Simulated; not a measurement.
# AsBFH3: active-space calculation, by script

The task is an active-space calculation, for AsBFH3. SMILES: FB[AsH2].

Computed with an electronic-structure code through its Python package. Level of theory: SC-NEVPT2/def2-SVP.

### 1 The structure

Bond lengths: F1–B2 1.384 Å, B2–As3 2.021 Å, B2–H4 1.189 Å, As3–H5 1.595 Å, As3–H6 1.578 Å. Angles: F1–B2–As3 120.4°, F1–B2–H4 122.4°, As3–B2–H4 117.2°, B2–As3–H5 92.1°, B2–As3–H6 92.7°, H5–As3–H6 92.7°.

The script holds or builds the structure itself.

### 2 Script

Contents of run_cas.py:

```python
"""Static correlation in AsBFH3: natural occupations of an active space."""

import dft as az

BASIS_SET = "def2-SVP"

GEOMETRY = """
F    -2.02560   -0.12040   -0.74220
B    -0.76960   -0.39190   -0.22940
As    0.56550    1.09930    0.05000
H    -0.41220   -1.49590    0.02830
H     1.73270    0.26170   -0.64360
H     0.95130    0.58320    1.49060
"""

molecule = az.Crystal.molecule()
for line in GEOMETRY.strip().splitlines():
    symbol, *xyz = line.split()
    molecule = molecule.atom(symbol, [float(v) for v in xyz])

base = (
    molecule.calculation()
    .basis(gaussian=BASIS_SET)
    .accuracy("high")
    .correlation(active_electrons=4, active_orbitals=5)
)
for method in ["sc_nevpt2"]:
    report = (base if method is None else base.correlation(method)).run(threads=1).report
    space = report["configurations"]
    state = space["states"][0]
    print(method or "casscf", f"total {report['free_energy_ev'] / 27.211386246:.6f} Ha, active-space state {state['energy']['hartree']:.6f} Ha, mean field {report['reference_energy_ev'] / 27.211386246:.6f} Ha")
    print("  determinants", state["n_determinants"], " natural occupations", [round(n, 3) for n in space["natural_occupations"]])
```

### 3 The input behind the calls

The engine receives this input:

```yaml
crystal:
  periodic: [false, false, false]
  atoms:
    - { symbol: F, position_ang: [-2.0256, -0.1204, -0.7422] }
    - { symbol: B, position_ang: [-0.7696, -0.3919, -0.2294] }
    - { symbol: As, position_ang: [0.5655, 1.0993, 0.05] }
    - { symbol: H, position_ang: [-0.4122, -1.4959, 0.0283] }
    - { symbol: H, position_ang: [1.7327, 0.2617, -0.6436] }
    - { symbol: H, position_ang: [0.9513, 0.5832, 1.4906] }
accuracy: high
basis:
  gaussian:
    orbitals: def2-SVP
correlation:
  method: sc_nevpt2
  active_space:
    window:
      electrons: 4
      orbitals: 5
```

### 4 Running it

Command:

```bash
python run_cas.py
```

The program printed:

```text
sc_nevpt2 total -2360.226768 Ha, active-space state -2359.754283 Ha, mean field -2359.714613 Ha
  determinants 100  natural occupations [1.966, 1.962, 0.037, 0.03, 0.005]
```

Wall time 25 s (1 thread of Intel Xeon Platinum 8488C (Sapphire Rapids), shared host); peak memory 0.32 GiB.

Lines on the test bed's own set-up are left out of the output.

### 5 Size and end state of the run

From the engine's report, whether the script printed it or not:

```
             item         value
SCF cycles in all            14
         orbitals            75
total energy (eV)  -64225.04221
```

### 6 Summary of results

| quantity | value |
| --- | --- |
| total energy | -64225.0422 eV |
| natural occupations | 1.966, 1.962, 0.037, 0.03, 0.005 |

**Reading.** The natural occupations stay near whole numbers, so one determinant describes the state well. The geometry is a force-field or estimated start, not a minimum of this method, and the basis set is short of its limit. The active space starts as a window about the frontier orbitals and is then optimised, not chosen by chemistry.
